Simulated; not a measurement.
# In2BiSb: a single-point run

Wanted: a converged single-point run for In2BiSb, and a check of what comes out. The structure is shown as the input types it. The cell is built on a prototype (ordering on zincblende) and needn't be the phase found in nature.

Program: an electronic-structure code. Level of theory: density functional or hybrid calculation with the settings of its input, plane waves (as first typed). These are calculated values, not measurements.

1 further run of the same task is left out (set aside as unsound or not needed).

## 1. The system as given

It takes space group R3m (No. 160, trigonal). The conventional cell has a = 4.709 Å, b = 4.709 Å, c = 23.046 Å, α = 90.00°, β = 90.00°, γ = 120.00°. Around Sb (site symmetry 3m) lie 4 In at 2.85 to 2.87 Å. Around Bi (site symmetry 3m) lie 4 In at 2.90 to 2.92 Å. In (site symmetry 3m) is surrounded by 3 Sb at 2.87 Å and 1 Bi at 2.92 Å. In (site symmetry 3m) is surrounded by 1 Sb at 2.85 Å and 3 Bi at 2.90 Å.

Coordinates:

```xyz
4
Lattice="2.3543 1.3593 7.6821 -2.3543 1.3593 7.6821 0.0000 -2.7185 7.6821" Properties=species:S:1:pos:R:3 pbc="T T T"
Sb    0.0000    0.0000   -0.0074
Bi    0.0000    0.0000   11.5292
In    0.0000    0.0000   14.4480
In    0.0000    0.0000    2.8380
```

## 2. The run

File input.yaml:

```yaml
crystal:
  lattice:
    - [2.3543136178, 1.359263601, 7.6820532592]
    - [-2.3543136178, 1.359263601, 7.6820532592]
    - [0.0, -2.718527202, 7.6820532592]
  atoms:
    - { symbol: Sb, position: [-0.0003221499, -0.0003221499, -0.0003221499] }
    - { symbol: Bi, position: [0.5002647372, 0.5002647372, 0.5002647372] }
    - { symbol: In, position: [0.6269141618, 0.6269141618, 0.6269141618] }
    - { symbol: In, position: [0.1231432509, 0.1231432509, 0.1231432509] }
kpoints:
  mp_grid: { grid: [4, 4, 4] }
hamiltonian:
  xc: r2scan
scf:
  occupations: { method: fermi_dirac, width: 0.02 }
  n_extra_bands: 5
  max_iter: 69
output:
  forces: true
  stress: true
  eigenvalues: true
basis:
  ecutwfc: 120
```

The run is started by

```sh
dft run input.yaml --threads 4 --pin off --max-ram 3686MiB --backend cpu --events-out ev --progress --plain --runs-dir out
```

**Question.** How will this run end, and is anything wrong with its input?

This run ends as converged, with warnings (cutoff below recommended). Its log warns: «basis.ecutwfc = 120 eV is below the records' recommended 500 eV ...»

In the input, basis.ecutwfc is 120. The basis cutoff is far too low: the plane waves can't represent the orbitals near the cores. The potentials' recommended cutoff is 500 eV.

Run again and compare: delete basis.ecutwfc (the default then holds).

Cost: of two timed runs behind this (inputs of 4 atoms), the shorter took 3.2 s of wall time and the longer 7.9 s, on 4 threads of Arm Neoverse N1. Of these: r2SCAN single point, 7.9 s. The hosts were shared, so the times are rough. The program was a development build.
